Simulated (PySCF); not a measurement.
**4,4,4‐trifluorobutan‐2‐one (C₄H₅F₃O): NMR shifts and electronic excitations in gas and solvents**

Aim: compute the NMR shifts and electronic excitations of 4,4,4‐trifluorobutan‐2‐one (C₄H₅F₃O) (`CC(=O)CC(F)(F)F`), and see what a dielectric continuum does where one was used.

Computed with PySCF 2.14.0, with density-fitted response routines of our own, on a single molecule, in the gas phase or a continuum. Atoms count from 0, in the outputs and in this text.

## Step 1: The molecule as given

13 atoms, charge 0, multiplicity 1; geometry from: GFN2-xTB.

Bonds of the start (Å): C0–C1 1.50, C1–O2 1.20, C1–C3 1.54, C3–C4 1.52, C4–F5 1.34, C4–F6 1.34, C4–F7 1.34, C0–H8 1.09, C0–H9 1.09, C0–H10 1.09, C3–H11 1.09, C3–H12 1.09.

## Step 2: Relaxing the molecule at PBE0-D3(BJ)/def2-SVP

Job settings and geometry (Å):

```
{"job": {"xc": "PBE0", "basis": "def2-SVP", "d3": "d3bj", "grid": 1, "kind": "geom"}, "charge": 0, "multiplicity": 1}
C      1.532503     0.372902     0.467666
C      0.842691    -0.775101    -0.202083
O      1.324122    -1.865061    -0.334835
C     -0.557433    -0.478203    -0.762250
C     -1.450483     0.327949     0.158596
F     -1.457795    -0.136936     1.415582
F     -2.723755     0.313335    -0.262123
F     -1.097438     1.621468     0.235144
H      1.059980     0.562210     1.431127
H      1.452405     1.279796    -0.126638
H      2.577058     0.124732     0.636061
H     -1.056794    -1.425835    -0.977539
H     -0.449452     0.079230    -1.696436
```

The run is started by

```bash
$ OMP_NUM_THREADS=1 python probes_run.py task.json out
```

This one command runs all jobs of the session in turn.

Log:

```text
step   0  E = -529.26742576  max force = 0.012666
step   1  E = -529.26818079  max force = 0.007229
step   2  E = -529.26849090  max force = 0.002515
step   3  E = -529.26854638  max force = 0.002758
step   4  E = -529.26860805  max force = 0.001249
step   5  E = -529.26863363  max force = 0.000782
step   6  E = -529.26864781  max force = 0.000711
step   7  E = -529.26863613  max force = 0.000821
step   8  E = -529.26863850  max force = 0.000439
step   9  E = -529.26863562  max force = 0.000950
step  10  E = -529.26863763  max force = 0.001010
step  11  E = -529.26864225  max force = 0.000464
step  12  E = -529.26864399  max force = 0.000174
optimisation converged
```

It took 4.3 min on 1 thread, shared host.

The steps of the relaxation:

```
step  energy from step 0 (eV)  largest force component (eV/Å)
   0                   0.0000                          0.6513
   1                  -0.0205                          0.3717
   2                  -0.0290                          0.1293
   3                  -0.0305                          0.1418
   4                  -0.0322                          0.0642
   5                  -0.0329                          0.0402
   6                  -0.0333                          0.0366
   7                  -0.0329                          0.0422
   8                  -0.0330                          0.0226
   9                  -0.0329                          0.0489
  10                  -0.0330                          0.0519
  11                  -0.0331                          0.0239
  12                  -0.0331                          0.0089
```

Distances of close pairs at the start and the end, largest changes first:

```
  bond  before (Å)  after (Å)  change (Å)
 C0–H9       1.087      1.100      +0.013
 C0–H8       1.090      1.101      +0.012
 C1–C3       1.537      1.527      -0.010
C0–H10       1.087      1.097      +0.010
C3–H12       1.093      1.102      +0.009
 C3–C4       1.515      1.506      -0.009
 C4–F6       1.341      1.334      -0.007
 C0–C1       1.497      1.503      +0.006
```

The final coordinates are the input of the step that follows.

```
                         at the end point                value
  point group (found at 0.08 Å tolerance)                   C1
rotational constants (GHz, main isotopes)  3.609, 1.393, 1.246
                        dipole moment (D)                 1.69
```

## Step 3: NMR shieldings: PBE0/pcSseg-1 in acetonitrile

Job settings and geometry (Å):

```
{"job": {"kind": "nmr", "xc": "PBE0", "basis": "pcSseg-1", "solvent": "acetonitrile", "pop": true}, "charge": 0, "multiplicity": 1}
C      1.462383     0.401851     0.740565
C      0.824371    -0.775677     0.057556
O      1.285579    -1.886896     0.119336
C     -0.429407    -0.540146    -0.781657
C     -1.479453     0.361017    -0.186168
F     -1.804410    -0.017956     1.054647
F     -2.594478     0.343856    -0.918535
F     -1.070174     1.634965    -0.117385
H      0.808954     0.761749     1.550908
H      1.594983     1.244019     0.045197
H      2.426808     0.092093     1.160834
H     -0.880687    -1.520274    -0.983097
H     -0.128738    -0.100728    -1.746681
```

With the program's defaults for keys left out, this is: GIAO PBE0/pcSseg-1 NMR shielding, non-relativistic, IEF-PCM acetonitrile.

Log:

```text
coarse grid: 11792 points
cycle   1  E = -529.3196147460  dE =  1.265e+00  |g| = 1.126e+00  |ddm| = 3.110e+00
cycle   2  E = -528.8940132641  dE =  4.256e-01  |g| = 1.936e+00  |ddm| = 2.157e+00
cycle   3  E = -529.5339227341  dE = -6.399e-01  |g| = 2.319e-01  |ddm| = 1.639e+00
cycle   4  E = -529.5436997585  dE = -9.777e-03  |g| = 7.712e-02  |ddm| = 1.853e-01
cycle   5  E = -529.5446146279  dE = -9.149e-04  |g| = 2.016e-02  |ddm| = 5.505e-02
cycle   6  E = -529.5446924608  dE = -7.783e-05  |g| = 3.628e-03  |ddm| = 1.454e-02
cycle   7  E = -529.5446947535  dE = -2.293e-06  |g| = 7.523e-04  |ddm| = 2.605e-03
final grid: 117712 points
cycle   8  E = -529.6218009948  dE = -3.096e-05  |g| = 1.247e-02  |ddm| = 2.285e-02
cycle   9  E = -529.6217358710  dE =  6.512e-05  |g| = 2.276e-02  |ddm| = 2.328e-02
cycle  10  E = -529.6218298483  dE = -9.398e-05  |g| = 1.698e-03  |ddm| = 1.558e-02
cycle  11  E = -529.6218303860  dE = -5.377e-07  |g| = 2.378e-04  |ddm| = 1.121e-03
cycle  12  E = -529.6218303918  dE = -5.793e-09  |g| = 1.231e-04  |ddm| = 1.806e-04
cycle  13  E = -529.6218303944  dE = -2.544e-09  |g| = 1.569e-05  |ddm| = 7.423e-05
cycle  14  E = -529.6218303944  dE = -4.729e-11  |g| = 3.927e-06  |ddm| = 1.355e-05
converged SCF energy = -529.6218303944

GIAO shielding tensors (ppm)
atom      isotropic    diamagn.    paramagn.     s11        s22        s33       span
  0 C      152.510     252.568    -100.058    130.746    139.198    187.587     56.841
  1 C      -24.644     248.883    -273.527   -113.636    -61.639    101.343    214.979
  2 O     -329.204     399.959    -729.163   -886.140   -404.567    303.096   1189.236
  3 C      132.852     254.272    -121.420    113.402    127.892    157.262     43.860
  4 C       53.960     243.005    -189.045     52.377     53.747     55.757      3.380
  5 F      258.319     475.839    -217.519    173.894    260.264    340.800    166.906
  6 F      252.582     470.777    -218.194    172.960    248.237    336.551    163.591
  7 F      253.296     476.214    -222.918    168.494    259.442    331.953    163.459
  8 H       28.591      29.852      -1.261     24.752     30.004     31.017      6.266
  9 H       28.520      29.654      -1.134     24.850     29.092     31.618      6.768
 10 H       29.191      28.366       0.825     25.768     27.271     34.532      8.764
 11 H       28.304      29.990      -1.686     24.574     28.423     31.915      7.341
 12 H       27.942      29.194      -1.251     25.930     26.587     31.309      5.379
```

It took 52 s on 1 thread, shared host.

Shifts follow as δ = σ(reference) − σ, with reference shieldings (ppm) from runs at the same level and on the same kind of geometry: ¹H TMS 31.24, ¹³C TMS 185.5, ¹⁹F CFCl3 180.5, ¹⁷O H2O 343.0. The references are single molecules in the same continuum, so shifts against H2O, NH3, PH3, H3PO4 or CFCl3 are not on the usual liquid scales and can be off by tens of ppm. Atoms listed in one row are averaged.

```
      atoms                                  environment  σ (ppm)  δ (ppm)
         C1                       ketone carbonyl carbon    -24.6    210.1
         C4                                   CF3 carbon     54.0    131.5
         C3                      sp3 CH2 α to a carbonyl    132.9     52.6
         C0                methyl carbon α to a carbonyl    152.5     33.0
   H11, H12       hydrogen on an sp3 CH2 α to a carbonyl    28.12     3.12
H8, H9, H10  hydrogen on a methyl carbon α to a carbonyl    28.77     2.47
         O2                                ketone oxygen   -329.2    672.2
 F5, F6, F7                      fluorine of a CF3 group    254.7    -74.2
```

Charges from the same density, by scheme (e):

```
     atoms  Mulliken    IAO  Hirshfeld  ESP fit
        C0     -0.28  -0.48      -0.13    -0.61
        C1      0.16   0.42       0.18     0.79
        O2     -0.40  -0.44      -0.27    -0.57
        C3     -0.29  -0.37      -0.10    -0.58
        C4      0.76   0.81       0.27     0.71
F5, F6, F7     -0.27  -0.29      -0.09    -0.23
```

Mayer bond orders: C0–C1 1.02, C1–O2 1.99, C1–C3 0.97, C3–C4 1.02, C4–F5 1.00, C4–F6 1.00, C4–F7 0.98.

## Step 4: NMR shieldings: PBE0/pcSseg-1 in chloroform

The job, as its differences from that of step 3:

```diff
@@ -1,2 +1,2 @@
-{"job": {"kind": "nmr", "xc": "PBE0", "basis": "pcSseg-1", "solvent": "acetonitrile", "pop": true}, "charge": 0, "multiplicity": 1}
+{"job": {"kind": "nmr", "xc": "PBE0", "basis": "pcSseg-1", "solvent": "chloroform", "pop": false}, "charge": 0, "multiplicity": 1}
 C      1.462383     0.401851     0.740565
```

Level: GIAO PBE0/pcSseg-1 NMR shielding, non-relativistic, IEF-PCM chloroform.

Log:

```text
coarse grid: 11792 points
cycle   1  E = -529.3133782817  dE =  1.271e+00  |g| = 1.132e+00  |ddm| = 3.110e+00
cycle   2  E = -528.8555163324  dE =  4.579e-01  |g| = 1.981e+00  |ddm| = 2.283e+00
cycle   3  E = -529.5301274499  dE = -6.746e-01  |g| = 2.457e-01  |ddm| = 1.760e+00
cycle   4  E = -529.5410891784  dE = -1.096e-02  |g| = 8.076e-02  |ddm| = 1.983e-01
cycle   5  E = -529.5420900627  dE = -1.001e-03  |g| = 2.103e-02  |ddm| = 5.807e-02
cycle   6  E = -529.5421756466  dE = -8.558e-05  |g| = 3.984e-03  |ddm| = 1.525e-02
cycle   7  E = -529.5421784343  dE = -2.788e-06  |g| = 8.217e-04  |ddm| = 3.004e-03
final grid: 117712 points
cycle   8  E = -529.6192855027  dE = -3.004e-05  |g| = 1.269e-02  |ddm| = 2.291e-02
cycle   9  E = -529.6192140647  dE =  7.144e-05  |g| = 2.359e-02  |ddm| = 2.424e-02
cycle  10  E = -529.6193153251  dE = -1.013e-04  |g| = 1.765e-03  |ddm| = 1.646e-02
cycle  11  E = -529.6193159046  dE = -5.795e-07  |g| = 2.402e-04  |ddm| = 1.175e-03
cycle  12  E = -529.6193159104  dE = -5.783e-09  |g| = 1.248e-04  |ddm| = 1.845e-04
cycle  13  E = -529.6193159130  dE = -2.645e-09  |g| = 1.633e-05  |ddm| = 7.618e-05
cycle  14  E = -529.6193159131  dE = -5.605e-11  |g| = 3.918e-06  |ddm| = 1.461e-05
converged SCF energy = -529.6193159131

GIAO shielding tensors (ppm)
atom      isotropic    diamagn.    paramagn.     s11        s22        s33       span
  0 C      152.707     252.574     -99.867    131.545    139.315    187.260     55.715
  1 C      -22.675     248.709    -271.384   -113.247    -55.932    101.153    214.400
  2 O     -343.886     399.382    -743.268   -915.979   -418.263    302.585   1218.564
  3 C      132.957     254.307    -121.351    113.309    128.479    157.082     43.773
  4 C       54.132     242.916    -188.784     52.667     53.792     55.938      3.271
  5 F      257.863     475.718    -217.854    173.325    260.024    340.242    166.917
  6 F      251.820     470.725    -218.905    172.181    247.365    335.916    163.735
  7 F      253.030     476.147    -223.117    168.382    258.956    331.752    163.370
  8 H       28.630      29.887      -1.257     24.801     30.046     31.043      6.242
  9 H       28.642      29.773      -1.131     25.008     29.216     31.703      6.695
 10 H       29.166      28.374       0.792     25.749     27.234     34.516      8.767
 11 H       28.330      30.048      -1.718     24.636     28.403     31.952      7.317
 12 H       28.102      29.413      -1.311     26.132     26.765     31.410      5.278
```

It took 48 s on 1 thread, shared host.

Key values: δ C1 207.8, C4 131.0, C3 52.2, C0 32.5, H11 3.03, H8 2.43 ppm (means over like atoms).

## Step 5: Nuclear shieldings: PBE0/pcSseg-1 in methanol

The job, as its differences from that of step 4:

```diff
@@ -1,2 +1,2 @@
-{"job": {"kind": "nmr", "xc": "PBE0", "basis": "pcSseg-1", "solvent": "chloroform", "pop": false}, "charge": 0, "multiplicity": 1}
+{"job": {"kind": "nmr", "xc": "PBE0", "basis": "pcSseg-1", "solvent": "methanol", "pop": false}, "charge": 0, "multiplicity": 1}
 C      1.462383     0.401851     0.740565
```

Method: GIAO PBE0/pcSseg-1 NMR shielding, non-relativistic, IEF-PCM methanol.

Log:

```text
coarse grid: 11792 points
cycle   1  E = -529.3195171408  dE =  1.265e+00  |g| = 1.126e+00  |ddm| = 3.110e+00
cycle   2  E = -528.8934335294  dE =  4.261e-01  |g| = 1.937e+00  |ddm| = 2.158e+00
cycle   3  E = -529.5338634566  dE = -6.404e-01  |g| = 2.322e-01  |ddm| = 1.641e+00
cycle   4  E = -529.5436579182  dE = -9.794e-03  |g| = 7.717e-02  |ddm| = 1.855e-01
cycle   5  E = -529.5445740577  dE = -9.161e-04  |g| = 2.018e-02  |ddm| = 5.509e-02
cycle   6  E = -529.5446520062  dE = -7.795e-05  |g| = 3.634e-03  |ddm| = 1.455e-02
cycle   7  E = -529.5446543059  dE = -2.300e-06  |g| = 7.534e-04  |ddm| = 2.611e-03
final grid: 117712 points
cycle   8  E = -529.6217605576  dE = -3.095e-05  |g| = 1.247e-02  |ddm| = 2.286e-02
cycle   9  E = -529.6216953385  dE =  6.522e-05  |g| = 2.278e-02  |ddm| = 2.330e-02
cycle  10  E = -529.6217894261  dE = -9.409e-05  |g| = 1.699e-03  |ddm| = 1.559e-02
cycle  11  E = -529.6217899645  dE = -5.383e-07  |g| = 2.378e-04  |ddm| = 1.122e-03
cycle  12  E = -529.6217899702  dE = -5.788e-09  |g| = 1.231e-04  |ddm| = 1.806e-04
cycle  13  E = -529.6217899728  dE = -2.550e-09  |g| = 1.570e-05  |ddm| = 7.426e-05
cycle  14  E = -529.6217899728  dE = -4.763e-11  |g| = 3.927e-06  |ddm| = 1.356e-05
converged SCF energy = -529.6217899728

GIAO shielding tensors (ppm)
atom      isotropic    diamagn.    paramagn.     s11        s22        s33       span
  0 C      152.514     252.568    -100.055    130.759    139.200    187.582     56.823
  1 C      -24.612     248.880    -273.492   -113.629    -61.548    101.340    214.968
  2 O     -329.440     399.950    -729.390   -886.622   -404.787    303.089   1189.711
  3 C      132.854     254.273    -121.419    113.401    127.902    157.259     43.858
  4 C       53.963     243.004    -189.041     52.382     53.748     55.759      3.377
  5 F      258.312     475.837    -217.525    173.884    260.260    340.791    166.907
  6 F      252.570     470.776    -218.206    172.947    248.223    336.540    163.593
  7 F      253.293     476.213    -222.921    168.493    259.435    331.950    163.457
  8 H       28.591      29.853      -1.261     24.752     30.004     31.018      6.265
  9 H       28.522      29.656      -1.134     24.853     29.094     31.619      6.767
 10 H       29.190      28.366       0.824     25.767     27.270     34.532      8.764
 11 H       28.304      29.991      -1.687     24.575     28.422     31.916      7.341
 12 H       27.945      29.197      -1.252     25.934     26.590     31.311      5.377
```

Wall time 48 s (1 thread, shared host).

In short: δ C1 210.1, C4 131.5, C3 52.6, C0 33.0, H11 3.12, H8 2.47 ppm (means over like atoms).

## Step 6: NMR shieldings: WP04/pcSseg-1 in chloroform

The job, as its differences from that of step 5:

```diff
@@ -1,2 +1,2 @@
-{"job": {"kind": "nmr", "xc": "PBE0", "basis": "pcSseg-1", "solvent": "methanol", "pop": false}, "charge": 0, "multiplicity": 1}
+{"job": {"kind": "nmr", "xc": "WP04", "basis": "pcSseg-1", "solvent": "chloroform", "pop": false}, "charge": 0, "multiplicity": 1}
 C      1.462383     0.401851     0.740565
```

Method: GIAO WP04/pcSseg-1 NMR shielding, non-relativistic, IEF-PCM chloroform.

Log:

```text
coarse grid: 11792 points
cycle   1  E = -539.9115203608  dE =  1.268e+00  |g| = 1.637e+00  |ddm| = 3.210e+00
cycle   2  E = -538.6986683535  dE =  1.213e+00  |g| = 3.042e+00  |ddm| = 3.451e+00
cycle   3  E = -540.2883976456  dE = -1.590e+00  |g| = 4.894e-01  |ddm| = 2.945e+00
cycle   4  E = -540.3325491528  dE = -4.415e-02  |g| = 1.823e-01  |ddm| = 4.106e-01
cycle   5  E = -540.3375109377  dE = -4.962e-03  |g| = 5.586e-02  |ddm| = 1.171e-01
cycle   6  E = -540.3381207590  dE = -6.098e-04  |g| = 1.029e-02  |ddm| = 3.983e-02
cycle   7  E = -540.3381395682  dE = -1.881e-05  |g| = 3.191e-03  |ddm| = 6.482e-03
cycle   8  E = -540.3381414826  dE = -1.914e-06  |g| = 6.177e-04  |ddm| = 2.486e-03
final grid: 117712 points
cycle   9  E = -540.4451805559  dE = -6.432e-05  |g| = 1.214e-02  |ddm| = 3.123e-02
cycle  10  E = -540.4451072741  dE =  7.328e-05  |g| = 2.352e-02  |ddm| = 2.055e-02
cycle  11  E = -540.4452055695  dE = -9.830e-05  |g| = 3.497e-03  |ddm| = 1.513e-02
cycle  12  E = -540.4452077229  dE = -2.153e-06  |g| = 3.377e-04  |ddm| = 2.255e-03
cycle  13  E = -540.4452077342  dE = -1.129e-08  |g| = 2.030e-04  |ddm| = 2.919e-04
cycle  14  E = -540.4452077423  dE = -8.130e-09  |g| = 2.245e-05  |ddm| = 1.281e-04
cycle  15  E = -540.4452077424  dE = -9.516e-11  |g| = 7.739e-06  |ddm| = 2.137e-05
converged SCF energy = -540.4452077424

GIAO shielding tensors (ppm)
atom      isotropic    diamagn.    paramagn.     s11        s22        s33       span
  0 C      139.994     253.053    -113.059    119.663    127.281    173.038     53.374
  1 C      -36.783     251.296    -288.079   -129.195    -68.296     87.141    216.336
  2 O     -321.870     401.877    -723.746   -855.085   -412.272    301.748   1156.832
  3 C      121.109     255.135    -134.026    102.492    117.273    143.562     41.070
  4 C       36.904     244.817    -207.913     34.630     36.906     39.176      4.545
  5 F      256.524     478.571    -222.047    167.464    253.369    348.739    181.275
  6 F      251.545     473.223    -221.678    166.691    242.858    345.085    178.395
  7 F      252.711     479.240    -226.529    163.066    252.644    342.423    179.358
  8 H       28.946      30.855      -1.909     25.391     30.367     31.081      5.690
  9 H       28.967      30.589      -1.622     25.584     29.558     31.759      6.176
 10 H       29.429      28.249       1.181     26.198     27.811     34.279      8.081
 11 H       28.526      30.034      -1.508     25.019     28.614     31.944      6.925
 12 H       28.346      29.900      -1.553     26.437     27.126     31.477      5.040
```

Wall time 52 s (1 thread, shared host).

In short: δ C1 209.9, C4 136.2, C3 52.0, C0 33.1, H11 3.11, H8 2.43 ppm (means over like atoms).

## Step 7: NMR shieldings: wB97X-D/pcSseg-1 in chloroform

The job, as its differences from that of step 6:

```diff
@@ -1,2 +1,2 @@
-{"job": {"kind": "nmr", "xc": "WP04", "basis": "pcSseg-1", "solvent": "chloroform", "pop": false}, "charge": 0, "multiplicity": 1}
+{"job": {"kind": "nmr", "xc": "wB97X-D", "basis": "pcSseg-1", "solvent": "chloroform", "pop": false}, "charge": 0, "multiplicity": 1}
 C      1.462383     0.401851     0.740565
```

With the program's defaults for keys left out, this is: GIAO wB97X-D/pcSseg-1 NMR shielding, non-relativistic, IEF-PCM chloroform.

Log:

```text
coarse grid: 11792 points
cycle   1  E = -529.6439223052  dE =  1.452e+00  |g| = 1.239e+00  |ddm| = 3.068e+00
cycle   2  E = -529.4568146642  dE =  1.871e-01  |g| = 1.696e+00  |ddm| = 1.860e+00
cycle   3  E = -529.9228643393  dE = -4.660e-01  |g| = 1.403e-01  |ddm| = 1.193e+00
cycle   4  E = -529.9259511766  dE = -3.087e-03  |g| = 7.013e-02  |ddm| = 1.067e-01
cycle   5  E = -529.9267510480  dE = -7.999e-04  |g| = 1.315e-02  |ddm| = 5.243e-02
cycle   6  E = -529.9267873553  dE = -3.631e-05  |g| = 3.995e-03  |ddm| = 1.343e-02
cycle   7  E = -529.9267918788  dE = -4.524e-06  |g| = 8.182e-04  |ddm| = 6.958e-03
final grid: 117712 points
cycle   8  E = -530.0048167767  dE = -1.925e-04  |g| = 8.743e-03  |ddm| = 4.093e-02
cycle   9  E = -530.0048194531  dE = -2.676e-06  |g| = 8.496e-03  |ddm| = 9.382e-03
cycle  10  E = -530.0048290621  dE = -9.609e-06  |g| = 8.653e-04  |ddm| = 4.251e-03
cycle  11  E = -530.0048291971  dE = -1.350e-07  |g| = 5.609e-04  |ddm| = 8.765e-04
cycle  12  E = -530.0048292507  dE = -5.360e-08  |g| = 1.567e-04  |ddm| = 6.612e-04
cycle  13  E = -530.0048292559  dE = -5.183e-09  |g| = 4.666e-05  |ddm| = 1.173e-04
cycle  14  E = -530.0048292565  dE = -6.355e-10  |g| = 7.728e-06  |ddm| = 1.026e-04
converged SCF energy = -530.0048292565

GIAO shielding tensors (ppm)
atom      isotropic    diamagn.    paramagn.     s11        s22        s33       span
  0 C      152.226     252.435    -100.209    131.322    138.504    186.852     55.530
  1 C      -24.109     249.082    -273.191   -114.869    -59.278    101.820    216.689
  2 O     -339.763     400.258    -740.021   -910.604   -416.379    307.694   1218.298
  3 C      132.470     254.342    -121.872    112.796    128.229    156.384     43.588
  4 C       54.344     243.261    -188.917     52.801     54.255     55.976      3.175
  5 F      260.869     476.070    -215.201    175.510    263.587    343.509    167.999
  6 F      255.372     471.058    -215.687    174.657    251.385    340.073    165.416
  7 F      256.066     476.500    -220.433    170.752    262.264    335.183    164.431
  8 H       28.760      30.077      -1.318     24.943     30.187     31.149      6.207
  9 H       28.778      29.944      -1.166     25.144     29.365     31.823      6.679
 10 H       29.249      28.404       0.845     25.749     27.376     34.621      8.872
 11 H       28.436      30.116      -1.680     24.684     28.508     32.114      7.430
 12 H       28.250      29.559      -1.309     26.263     26.914     31.574      5.311
```

Run time: 64 s. Hardware: 1 thread, shared host.

Key values: δ C1 209.4, C4 130.9, C3 52.8, C0 33.1, H11 3.02, H8 2.43 ppm (means over like atoms).

(Continued in part 2 of 2.)
